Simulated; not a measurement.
A first try at vertical energies of changing the electron count of CH3AlCl2, SMILES [AlH2][CH](Cl)Cl, using the program's Python interface.

Script `ip_ch3alcl2.py`:
```python
"""Removing and adding an electron on CH3AlCl2 at fixed geometry."""

import dft as az
from ase import Atoms

SETTINGS = {
    "basis": "def-2SVPD",
    "xc": "r2SCAN",
    "vdw": "d3bj",
}


def single_point(molecule, charge=0, unpaired=0):
    calc = (
        molecule.calculation()
        .basis(gaussian=SETTINGS["basis"])
        .functional(SETTINGS["xc"], dispersion=SETTINGS["vdw"])
    )
    if charge:
        calc = calc.charge(charge)
    if unpaired:
        calc = calc.spin("collinear", total=unpaired)
    report = calc.run(threads=1, backend="cpu").report
    if report["published_state_doubts"]:
        print("  doubts:", report["published_state_doubts"])
    return report["free_energy_ev"]

atoms = Atoms(["Al", "C", "Cl", "Cl", "H", "H", "H"], positions=[
    [-0.5412, 0.9235, -0.0269],
    [0.5408, -0.6709, -0.0631],
    [0.928, -1.123, 1.5911],
    [-0.2757, -1.9853, -0.8386],
    [-1.1098, 1.5871, -1.4293],
    [-0.9813, 1.6641, 1.3508],
    [1.5004, -0.4635, -0.6297],
])
geometry = az.Crystal.molecule_from_ase(atoms)

# total-energy differences at one geometry
parent = single_point(geometry, 0, 0)
cation = single_point(geometry, 1, 1)
print(f"E(N)   = {parent:.5f} eV")
print(f"E(N-1) = {cation:.5f} eV  (1 unpaired)")
print(f"vertical ionisation energy {cation - parent:.3f} eV")
anion = single_point(geometry, -1, 1)
print(f"E(N+1) = {anion:.5f} eV  (1 unpaired)")
print(f"vertical electron affinity {parent - anion:.3f} eV" + ("" if anion < parent else " (unbound in this basis)"))
print(f"fundamental gap IP - EA = {cation + anion - 2 * parent:.3f} eV")
```

Output of `python ip_ch3alcl2.py`:
```text
Traceback (most recent call last):
  File "ip_ch3alcl2.py", line 40, in <module>
    parent = single_point(geometry, 0, 0)
  File "ip_ch3alcl2.py", line 23, in single_point
    report = calc.run(threads=1, backend="cpu").report
             ~~~~~~~~^^^^^^^^^^^^^^^^^^^^^^^^^^
  ...
dft.GaussianBasisError: pseudopotentials/gaussian/def-2svpd.bse can't be read: No such file or directory (os error 2)
```
(Library frames cut from the traceback.)

Find the fault and give the corrected script.

The fault: the library has no basis set of that name. Mended:

```diff
--- before
+++ after
@@ -6,3 +6,3 @@
 SETTINGS = {
-    "basis": "def-2SVPD",
+    "basis": "def2-SVPD",
     "xc": "r2SCAN",
```

The mended script runs so:

```console
$ python ip_ch3alcl2.py
DeckWarning: the engine holds no damping parameters fitted to this dispersion correction and functional, so the run takes those fitted to r2scan beside the three-body term, which d3bj leaves out (hamiltonian.dispersion, under Limitations)
E(N)   = -32713.94304 eV
E(N-1) = -32704.31872 eV  (1 unpaired)
vertical ionisation energy 9.624 eV
E(N+1) = -32714.48483 eV  (1 unpaired)
vertical electron affinity 0.542 eV
fundamental gap IP - EA = 9.083 eV
```
(Warnings from the package without file and line.)

Reading the output:
- Total energies depend on the basis set; only differences at equal settings carry meaning.
- The geometry is a force-field or estimated start, not a minimum of this method, and the basis set is short of its limit. All parts are taken at fixed geometry, without zero-point energy. At an unrelaxed start these energies can be a whole eV from those at the minimum, and a small affinity can change sign.
- A dispersion term here runs with damping parameters fitted for another variant or functional.
- Timing: 62 s on 1 thread of Arm Neoverse V1, on a shared host, peak memory 0.38 GiB.
